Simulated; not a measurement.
# Zn3Se2S: one candidate of a structure search, part 3 of 3

Aim: relax a trial structure of Zn3Se2S and see where it ends.

DFT PBE, scalar-relativistic, plane waves, PAW. Earlier steps stand in the parts before.

### 4 Full relaxation

The end of the coarse run is made exact in the group found at a tolerance of 0.06 Å and reduced to its primitive cell.

The input, input.yaml:

```yaml
crystal:
  lattice:
    - [3.9838386284, 0.0, 0.0]
    - [-1.9919193142, 3.4501054568, 0.0]
    - [0.0, 0.0, 19.5553809232]
  atoms:
    - { symbol: Zn, position: [0.0, 0.0, 0.0001199323] }
    - { symbol: Zn, position: [0.0, 0.0, 0.5001199323] }
    - { symbol: Zn, position: [0.3333333333, 0.6666666667, 0.1715861389] }
    - { symbol: Zn, position: [0.6666666667, 0.3333333333, 0.6715861389] }
    - { symbol: Zn, position: [0.6666666667, 0.3333333333, 0.3286193638] }
    - { symbol: Zn, position: [0.3333333333, 0.6666666667, 0.8286193638] }
    - { symbol: Se, position: [0.0, 0.0, 0.12693138] }
    - { symbol: Se, position: [0.0, 0.0, 0.62693138] }
    - { symbol: Se, position: [0.6666666667, 0.3333333333, 0.4556154781] }
    - { symbol: Se, position: [0.3333333333, 0.6666666667, 0.9556154781] }
    - { symbol: S, position: [0.3333333333, 0.6666666667, 0.2921277069] }
    - { symbol: S, position: [0.6666666667, 0.3333333333, 0.7921277069] }
basis:
  ecutwfc: 420
kpoints:
  mp_grid: { grid: [12, 12, 2] }
hamiltonian:
  xc: pbe
scf:
  occupations: { method: gaussian, width: 0.02 }
output:
  forces: true
  stress: true
  eigenvalues: true
relax:
  adjacent_minimum: "off"
  f_tol: 0.01
  max_steps: 80
  cell: { stress_tol: 0.05 }
```

Started as:

```
dft run input.yaml --threads 1 --pin off --max-ram 2560MiB --backend cpu --events-out ev --progress --plain --runs-dir out
```

The log of the run:

```text
Warning: RAYON_NUM_THREADS=1 ignored (pool sized by the plan → 1); use --threads N
Engine: dft, x86_64-unknown-linux-gnu
Pseudopotentials: kind: paw
Pseudopotential: Zn, paw, valence charge 12, recommended cutoff 420 eV (normal), Zn.paw
Pseudopotential: Se, paw, valence charge 16, recommended cutoff 420 eV (normal), Se.paw
Pseudopotential: S, paw, valence charge 6, recommended cutoff 420 eV (normal), S.paw
Functional definition: PBE
  parameter kappa = 0.804
  parameter beta = 0.06672455060314922
  exchange = pbe_x(kappa = kappa, mu = beta*pi^2/3)
  correlation = pbe_c(beta = beta)
Crystal: 12 atoms, lattice volume = 268.782 Å³
Basis set: ecut = 420 eV, 5309 PW (Γ), exchange–correlation on 54×54×270 points (8 copies of the dense FFT grid, shifted against one another)
Bands: 89, of which v1, the nominal top of the filled ones, is band 74 counted from 1 (73 counted from 0)
Symmetry: 12 space group operations
Space group: P63mc (ITA 186), of the structure as read, at distance tolerance 6.5e-5 Å
k-points: 38 of 288
Non-local potential: Zn, projectors of the file, l = 0: 2, l = 1: 2, l = 2: 3, l = 3: 1
Non-local potential: Se, projectors of the file, l = 0: 2, l = 1: 2, l = 2: 3, l = 3: 1
Non-local potential: S, projectors of the file, l = 0: 2, l = 1: 2, l = 2: 2
PAW form: soft (Blöchl's): semilocal exchange-correlation on the pseudo side does not see the compensation charge
PAW one-centre angular grid: Zn, 590 points (default); XC on 64 Gauss nodes
PAW one-centre angular grid: Se, 590 points (default); XC on 64 Gauss nodes
PAW one-centre angular grid: S, 110 points (default); XC on 64 Gauss nodes
Initial density: superposition of atomic densities (neutral atoms: chi_scale 0, normalization atom), corrected by the library's trained network
Initial wavefunctions: pseudopotential atomic-orbital guess
Functional: x = pbe(κ = 0.804, μ = 0.2195149727645171), c = pbe(β = 0.06672455060314922)
SCF iter   1: F=—  HF=-43603.470827 eV  |F-HF|=—  |Δ(HF+E_count)|=         —  Δρ=8.00e-4  dr2=2.90e-3  ethr=1.77e-3  ⟨swp⟩=6.4  Hψ=13748  notcnv=0  defer=38
preconditioner: auto → Resta (q_TF=auto, 2.470 Å⁻¹)  ε∞=5.8  [insulator: Δε(μ)=1.253 eV  Ē_g=10.700 eV  σ=0.020 eV  W_gap=1.00  n_scr=80 (ndim 8)  ℏωp=23.5 eV  f_vac=0.095  D(μ)=0.00/eV (n_scr^D=0)  ε∞_Penn≈5.8]
SCF iter   2: F=—  HF=-43603.470182 eV  |F-HF|=—  |Δ(HF+E_count)|=   6.45e-4  Δρ=4.67e-4  dr2=9.48e-4  ethr=1.96e-6  ⟨swp⟩=2.0  Hψ=6761  notcnv=0  defer=201
SCF iter   3: F=—  HF=-43603.470352 eV  |F-HF|=—  |Δ(HF+E_count)|=   1.71e-4  Δρ=2.99e-4  dr2=1.40e-4  ethr=6.41e-7  ⟨swp⟩=2.0  Hψ=5881  notcnv=0  defer=201
SCF iter   4: F=—  HF=-43603.470226 eV  |F-HF|=—  |Δ(HF+E_count)|=   1.26e-4  Δρ=9.31e-5  dr2=3.12e-5  ethr=9.49e-8  ⟨swp⟩=2.0  Hψ=5881  notcnv=0  defer=201
SCF iter   5: F=—  HF=-43603.470269 eV  |F-HF|=—  |Δ(HF+E_count)|=   4.33e-5  Δρ=6.03e-5  dr2=1.31e-5  ethr=2.11e-8  ⟨swp⟩=2.0  Hψ=5881  notcnv=0  defer=201
SCF iter   6: F=—  HF=-43603.470272 eV  |F-HF|=—  |Δ(HF+E_count)|=   2.58e-6  Δρ=2.04e-5  dr2=2.22e-6  ethr=8.84e-9  ⟨swp⟩=2.0  Hψ=5087  notcnv=0  defer=201
SCF iter   7: F=—  HF=-43603.470273 eV  |F-HF|=—  |Δ(HF+E_count)|=   1.40e-6  Δρ=7.90e-6  dr2=1.91e-7  ethr=1.50e-9  ⟨swp⟩=2.0  Hψ=5881  notcnv=0  defer=201
SCF iter   8: F=-43603.470273 eV  HF=-43603.470273 eV  |F-HF|=6.23e-8  |Δ(HF+E_count)|=   2.61e-7  Δρ=4.98e-6  dr2=4.72e-8  ethr=6.76e-11  ⟨swp⟩=9.4  Hψ=15290  notcnv=0
SCF 1 converged in 8 iterations: F = -43603.470273 eV  dr2 = 4.72e-8
relax step   1: F+E_penalty+E_count = -43603.47027327 eV  Δ(F+E_penalty+E_count) = +0.000e0 eV  max|allowed force component| = 7.818e-3 eV/Å  Δτ_max = 0.0000 Å  P = -0.009 GPa  Ω = 268.782 Å³  (8 SCF iters, dr2 threshold 1.00e-7 eV, accepted)
Initial density: handed on by an earlier stage of this run
Initial wavefunctions: pseudopotential atomic-orbital guess (no wavefunctions were taken with the density)
iter 1 solved again at ethr=3.59e-8 eV; its pass at ethr=3.10e-3 eV (dr2=5.31e-5 eV) is discarded
SCF iter   1: F=—  HF=-43603.470241 eV  |F-HF|=—  |Δ(HF+E_count)|=         —  Δρ=5.00e-6  dr2=4.98e-8  ethr=3.59e-8  ⟨swp⟩=3.3  Hψ=24107  notcnv=0
preconditioner: auto → Resta (q_TF=auto, 2.470 Å⁻¹)  ε∞=5.8  [insulator: Δε(μ)=1.256 eV  Ē_g=10.695 eV  σ=0.020 eV  W_gap=1.00  n_scr=80 (ndim 8)  ℏωp=23.5 eV  f_vac=0.093  D(μ)=0.00/eV (n_scr^D=0)  ε∞_Penn≈5.8]
SCF iter   2: F=—  HF=-43603.470273 eV  |F-HF|=—  |Δ(HF+E_count)|=   3.28e-5  Δρ=2.40e-6  dr2=1.26e-8  ethr=3.36e-11  ⟨swp⟩=2.1  Hψ=6210  notcnv=0
SCF iter   3: F=—  HF=-43603.470273 eV  |F-HF|=—  |Δ(HF+E_count)|=  5.24e-10  Δρ=1.10e-6  dr2=4.77e-9  ethr=8.51e-12  ⟨swp⟩=2.0  Hψ=5090  notcnv=0
SCF iter   4: F=—  HF=-43603.470273 eV  |F-HF|=—  |Δ(HF+E_count)|=   1.05e-8  Δρ=4.67e-7  dr2=8.89e-10  ethr=3.23e-12  ⟨swp⟩=2.0  Hψ=5680  notcnv=0
SCF iter   5: F=-43603.470273 eV  HF=-43603.470273 eV  |F-HF|=2.91e-11  |Δ(HF+E_count)|=  8.73e-10  Δρ=2.03e-7  dr2=1.12e-10  ethr=1.00e-12  ⟨swp⟩=3.3  Hψ=13642  notcnv=0
SCF 2 converged in 5 iterations: F = -43603.470273 eV  dr2 = 1.12e-10
relax step   2: F+E_penalty+E_count = -43603.47027334 eV  Δ(F+E_penalty+E_count) = -6.466e-8 eV  max|allowed force component| = 7.830e-3 eV/Å  Δτ_max = 0.0000 Å  P = -0.009 GPa  Ω = 268.782 Å³  stress off target by 2.18e-2 GPa  SCF on the basis re-selected at this cell (its energy is not comparable with the rows above)  (5 SCF iters)
basis re-selected at this cell: Δ(F+E_penalty+E_count) = -6.466e-8 eV, ΔP = +0.000 GPa vs the last step (what re-selecting the basis moved, of the pressure what is left beyond the Pulay correction that the steps carried, after the strain that the cell walked since its last selection, with what the two solves' SCF thresholds leave and, on support functions, any second-order correction that the steps lacked; it is no measure of the basis error at this ecutwfc). This SCF's stress stands 2.18e-2 GPa from its target on what of the cell is left free (relax.cell.stress_tol is 5.00e-2 GPa) and its largest allowed force component is 7.83e-3 eV/Å (relax.f_tol is 1.00e-2 eV/Å): within both
SCF converged after 5 iterations
Free energy (F): -43603.470273 eV
Harris-Foulkes:  -43603.470273 eV  (|F-HF|=2.91e-11)
Internal energy: -43603.470273 eV  (E = F + TS)
E sigma→0 (E₀):  -43603.470273 eV
Fermi energy:    6.845675 eV
--- Per-component energies (eV) ---
  E_band       = -1564.440800
  E_kinetic    = 1472.678091
  E_local      = -22764.693954  (includes V_loc(G=0)·N_el)
  E_nonlocal   = 1360.576972
  E_hartree    = 10382.433311
  E_xc         = -1432.211954
  E_vxc        = -876.785747  (∫ρ·V_xc dr)
  E_paw        = -19816.578266  (= ΣΔE_a)
  E_vpaw       = -1521.078286  (= ΣTr[D̂ρ^β])
  E_aug_tail   = -0.004371  (compensation charges beyond the density's cutoff)
  E_ewald      = -12805.670100
  E_smearing   = -0.000000  (= −TS)
  E_closure    = -0.000000  (closes the sum)
  Σ components = -43603.470273   (vs F -43603.470273, Δ=0.00e0)
--- Forces (eV/Å), atoms counted from 1 ---
  atom   1  Zn     0.00000000    -0.00000000    -0.00519033
  atom   2  Zn     0.00000000     0.00000000    -0.00519033
  atom   3  Zn     0.00000000     0.00000000     0.00782999
  atom   4  Zn     0.00000000    -0.00000000     0.00782999
  atom   5  Zn     0.00000000     0.00000000     0.00079697
  atom   6  Zn     0.00000000    -0.00000000     0.00079697
  atom   7  Se     0.00000000    -0.00000000     0.00189709
  atom   8  Se     0.00000000     0.00000000     0.00189709
  atom   9  Se     0.00000000    -0.00000000     0.00234100
  atom  10  Se     0.00000000     0.00000000     0.00234100
  atom  11  S      0.00000000    -0.00000000    -0.00767506
  atom  12  S      0.00000000     0.00000000    -0.00767506
  max |Σ_I F_I| component: 6.89e-7 eV/Å
--- Stress (GPa, compression-positive) ---
       -0.021757      -0.000000       0.000000
        0.000000      -0.021757       0.000000
        0.000000       0.000000       0.017809
  P = ⅓ Tr σ = -0.0086 GPa (-0.086 kbar)
--- Band table (eV; the first three rows and the last of 38) ---
  k-point 0: bands = ["-40.5565", "-40.5565", "-40.5528", "-40.5528", "-40.5528", "-40.5528", "-40.5469", "-40.5469", "-40.5466", "-40.5466", "-40.5466", "-40.5466", "-40.5429", "-40.5429", "-40.5429", "-40.5429", "-40.5357", "-40.5357", "-40.5357", "-40.5357", "-6.9433", "-6.7819", "-6.7577", "-6.3980", "-6.3649", "-6.1608", "-0.3572", "-0.3572", "-0.3559", "-0.3559", "-0.3200", "-0.3086", "-0.2317", "-0.1968", "-0.1968", "-0.1963", "-0.1963", "-0.1654", "-0.1654", "-0.1619", "-0.1619", "-0.1162", "-0.1026", "0.0180", "0.0180", "0.0194", "0.0194", "0.1213", "0.1213", "0.1244", "0.1244", "0.1457", "0.1457", "0.1494", "0.1494", "0.2522", "1.0162", "2.1062", "2.2433", "4.1737", "4.3410", "5.0381", "5.0381", "5.0718", "5.0718", "5.6927", "5.6927", "5.8291", "5.8291", "6.0302", "6.1057", "6.1057", "6.2173", "6.2173", "7.4738", "8.4666", "8.8727", "8.9027", "8.9449", "9.0422", "11.8867", "12.0579", "12.0579", "12.1391", "12.2655", "12.2791", "12.2791", "12.4458", "12.4458"]
  k-point 1: bands = ["-40.5565", "-40.5565", "-40.5528", "-40.5528", "-40.5528", "-40.5528", "-40.5469", "-40.5469", "-40.5466", "-40.5466", "-40.5466", "-40.5466", "-40.5429", "-40.5429", "-40.5429", "-40.5429", "-40.5357", "-40.5357", "-40.5357", "-40.5357", "-6.8982", "-6.8982", "-6.5835", "-6.5835", "-6.2216", "-6.2216", "-0.3565", "-0.3565", "-0.3565", "-0.3565", "-0.3140", "-0.3140", "-0.2066", "-0.2066", "-0.1965", "-0.1965", "-0.1965", "-0.1965", "-0.1637", "-0.1637", "-0.1637", "-0.1637", "0.0187", "0.0187", "0.0187", "0.0187", "0.0836", "0.0836", "0.1227", "0.1227", "0.1227", "0.1227", "0.1477", "0.1477", "0.1477", "0.1477", "1.3911", "1.3911", "3.1588", "3.1588", "5.0542", "5.0542", "5.0542", "5.0542", "5.3594", "5.3594", "5.7533", "5.7533", "5.7533", "5.7533", "6.1699", "6.1699", "6.1699", "6.1699", "8.0151", "8.0151", "8.8280", "8.8280", "9.0705", "9.0705", "12.0060", "12.0060", "12.1447", "12.1447", "12.1447", "12.1447", "12.4896", "12.4896", "12.4896"]
  k-point 2: bands = ["-40.5564", "-40.5564", "-40.5528", "-40.5528", "-40.5528", "-40.5528", "-40.5469", "-40.5469", "-40.5466", "-40.5466", "-40.5466", "-40.5466", "-40.5429", "-40.5429", "-40.5429", "-40.5429", "-40.5357", "-40.5357", "-40.5357", "-40.5357", "-6.9030", "-6.7455", "-6.7199", "-6.3683", "-6.3379", "-6.1384", "-0.3561", "-0.3557", "-0.3477", "-0.3462", "-0.3149", "-0.3017", "-0.2247", "-0.1965", "-0.1948", "-0.1890", "-0.1884", "-0.1629", "-0.1589", "-0.1560", "-0.1528", "-0.1111", "-0.1010", "0.0154", "0.0178", "0.0196", "0.0224", "0.1188", "0.1216", "0.1231", "0.1242", "0.1386", "0.1466", "0.1486", "0.1500", "0.2634", "1.0745", "2.1286", "2.2591", "4.0931", "4.1874", "4.7546", "4.7756", "4.9448", "4.9855", "5.3063", "5.5192", "5.5919", "5.6416", "5.7463", "5.8124", "5.9779", "6.0295", "6.1526", "7.9825", "8.7600", "9.2312", "9.2400", "9.3117", "9.4403", "11.5777", "11.7363", "11.9592", "12.1702", "12.2190", "12.2436", "12.4059", "12.4242", "12.5690"]
  k-point 37: bands = ["-40.5563", "-40.5563", "-40.5529", "-40.5529", "-40.5529", "-40.5529", "-40.5467", "-40.5467", "-40.5464", "-40.5464", "-40.5464", "-40.5464", "-40.5429", "-40.5429", "-40.5429", "-40.5429", "-40.5356", "-40.5356", "-40.5356", "-40.5356", "-6.0083", "-6.0083", "-5.9430", "-5.9430", "-5.9317", "-5.9317", "-0.2414", "-0.2414", "-0.2054", "-0.2054", "-0.1762", "-0.1762", "-0.1416", "-0.1416", "-0.0701", "-0.0701", "-0.0634", "-0.0634", "-0.0122", "-0.0122", "0.0346", "0.0346", "0.0579", "0.0579", "0.1113", "0.1113", "0.1152", "0.1152", "0.1196", "0.1196", "0.3035", "0.3035", "0.3264", "0.3264", "0.3678", "0.3678", "1.4043", "1.4043", "1.6194", "1.6194", "1.6803", "1.6803", "3.0023", "3.0023", "3.0272", "3.0272", "3.6009", "3.6009", "4.2433", "4.2433", "4.5301", "4.5301", "4.6183", "4.6183", "10.3244", "10.3244", "10.3676", "10.3676", "10.5902", "10.5902", "11.5650", "11.5650", "12.3876", "12.3876", "12.4214", "12.4214", "13.5714", "13.5714", "13.6735"]
--- Relaxed structure (1 steps of the walk, 1 accepted, 1 SCFs on fresh bases) ---
  F+E_penalty+E_count = -43603.47027334 eV   max|allowed force component| = 7.830e-3 eV/Å   (the final SCF, on the basis selected at the relaxed cell)
  cell:  # Å, volume = 268.7821 Å³
    - [3.983838628416077, 0.0, 0.0]
    - [-1.9919193142080385, 3.4501054567860767, 0.0]
    - [0.0, 0.0, 19.5553809232]
  atoms:
    - { symbol: Zn, position: [0.0, 0.0, 0.00011993229999999998] }
    - { symbol: Zn, position: [0.0, 0.0, 0.5001199323] }
    - { symbol: Zn, position: [0.3333333333333333, 0.6666666666666666, 0.1715861389] }
    - { symbol: Zn, position: [0.6666666666666666, 0.3333333333333333, 0.6715861389] }
    - { symbol: Zn, position: [0.6666666666666666, 0.3333333333333333, 0.3286193638] }
    - { symbol: Zn, position: [0.3333333333333333, 0.6666666666666666, 0.8286193638] }
    - { symbol: Se, position: [0.0, 0.0, 0.12693138] }
    - { symbol: Se, position: [0.0, 0.0, 0.62693138] }
    - { symbol: Se, position: [0.6666666666666666, 0.3333333333333333, 0.45561547809999997] }
    - { symbol: Se, position: [0.3333333333333333, 0.6666666666666666, 0.9556154781] }
    - { symbol: S, position: [0.3333333333333333, 0.6666666666666666, 0.2921277069] }
    - { symbol: S, position: [0.6666666666666666, 0.3333333333333333, 0.7921277069] }
```

Wall time 3.9 min (1 thread of AMD EPYC 7R43 (Zen 3), shared host); peak memory 0.96 GiB.

Step by step:

| step | E - E(step 1) (eV/cell) | largest force component (eV/Å) | pressure (GPa) | volume (Å³) |
| --- | --- | --- | --- | --- |
| 1 | 0.0000 | 0.0078 | -0.01 | 268.78 |
| 2 | 0.0000 | 0.0078 | -0.01 | 268.78 |

Step 1 is the start. Step 2 repeats the geometry before it on a plane-wave basis chosen anew for that cell, so its energy need not be comparable with the rows above.

|  | before | after | change |
| --- | --- | --- | --- |
| a (Å) | 3.984 | 3.984 | 0.0 % |
| b (Å) | 3.984 | 3.984 | 0.0 % |
| c (Å) | 19.555 | 19.555 | 0.0 % |
| volume (Å³/atom) | 22.40 | 22.40 | 0.0 % |
| shortest distance (Å) | 2.357 | 2.357 | 0.0 % |
| space group (0.01 Å) | P6_3mc | P6_3mc | same |

The run keeps the 12 symmetry operations of the start, so it could not have lowered the symmetry.

### 5 Changed: xc_grid 2, eigensolver.kind davidson

Edit input.yaml of step 4 so:

```diff
@@ -20,2 +20,3 @@
   ecutwfc: 420
+  xc_grid: 2
 kpoints:
@@ -26,10 +27,6 @@
   occupations: { method: gaussian, width: 0.02 }
+  eigensolver: { kind: davidson }
 output:
   forces: true
+  eigenvalues: true
   stress: true
-  eigenvalues: true
-relax:
-  adjacent_minimum: "off"
-  f_tol: 0.01
-  max_steps: 80
-  cell: { stress_tol: 0.05 }
```

Started as:

```
dft run input.yaml --threads 1 --pin off --max-ram 2560MiB --backend cpu --events-out ev --progress --plain --runs-dir out
```

The log of the run, shortened:

```text
Warning: RAYON_NUM_THREADS=1 ignored (pool sized by the plan → 1); use --threads N
[...]
[... 5 set-up lines as earlier in the session ...]
[...]
Crystal: 12 atoms, lattice volume = 268.782 Å³
[...]
  atom   5  Zn     0.00000000     0.00000000     0.00081505
  atom   6  Zn     0.00000000    -0.00000000     0.00081505
  atom   7  Se     0.00000000    -0.00000000     0.00189822
  atom   8  Se    -0.00000000     0.00000000     0.00189822
[...]
--- Stress (GPa, compression-positive) ---
       -0.021760       0.000000      -0.000000
        0.000000      -0.021760       0.000000
        0.000000       0.000000       0.017787
  P = ⅓ Tr σ = -0.0086 GPa (-0.086 kbar)
--- Band table (eV; the first three rows and the last of 38) ---
[...]
```

It took 3.1 min on 1 thread of AMD EPYC 7R43 (Zen 3), shared host; peak memory 0.83 GiB.

```tsv
run	ending	energy change	pressure (GPa)	gap (eV)	force (eV/Å)	cycles	time
step 4	converged	0	0.0	1.26	0.01	-	3.9 min
variant	converged	0.0 meV/atom	0.0	1.26	0.01	8	3.1 min
```

The changed solver doesn't alter the result here (within 0.5 meV/atom).

### 6 What came out

What follows sums up all 3 parts. Changes of volume or cell count from the first structure of part 1.

| quantity | value |
| --- | --- |
| symmetry at the end (tolerance 0.02 Å) | space group P6_3mc (No. 186) |
| conventional cell | a = 3.984 Å, b = 3.984 Å, c = 19.555 Å, α = 90.00°, β = 90.00°, γ = 120.00° |
| volume | 22.40 Å³/atom |
| energy over the elements | -0.74 eV/atom |
| gap on the mesh | 1.26 eV |

**Reading.** The space group P6_3mc (No. 186) is kept, and the volume per atom grows by 8.3 % from the first guess. A negative formation energy is needed for stability but isn't enough; other structures and compounds were not set against it here. No finished test with a distortion of lower symmetry is shown, so the end may be a saddle point.
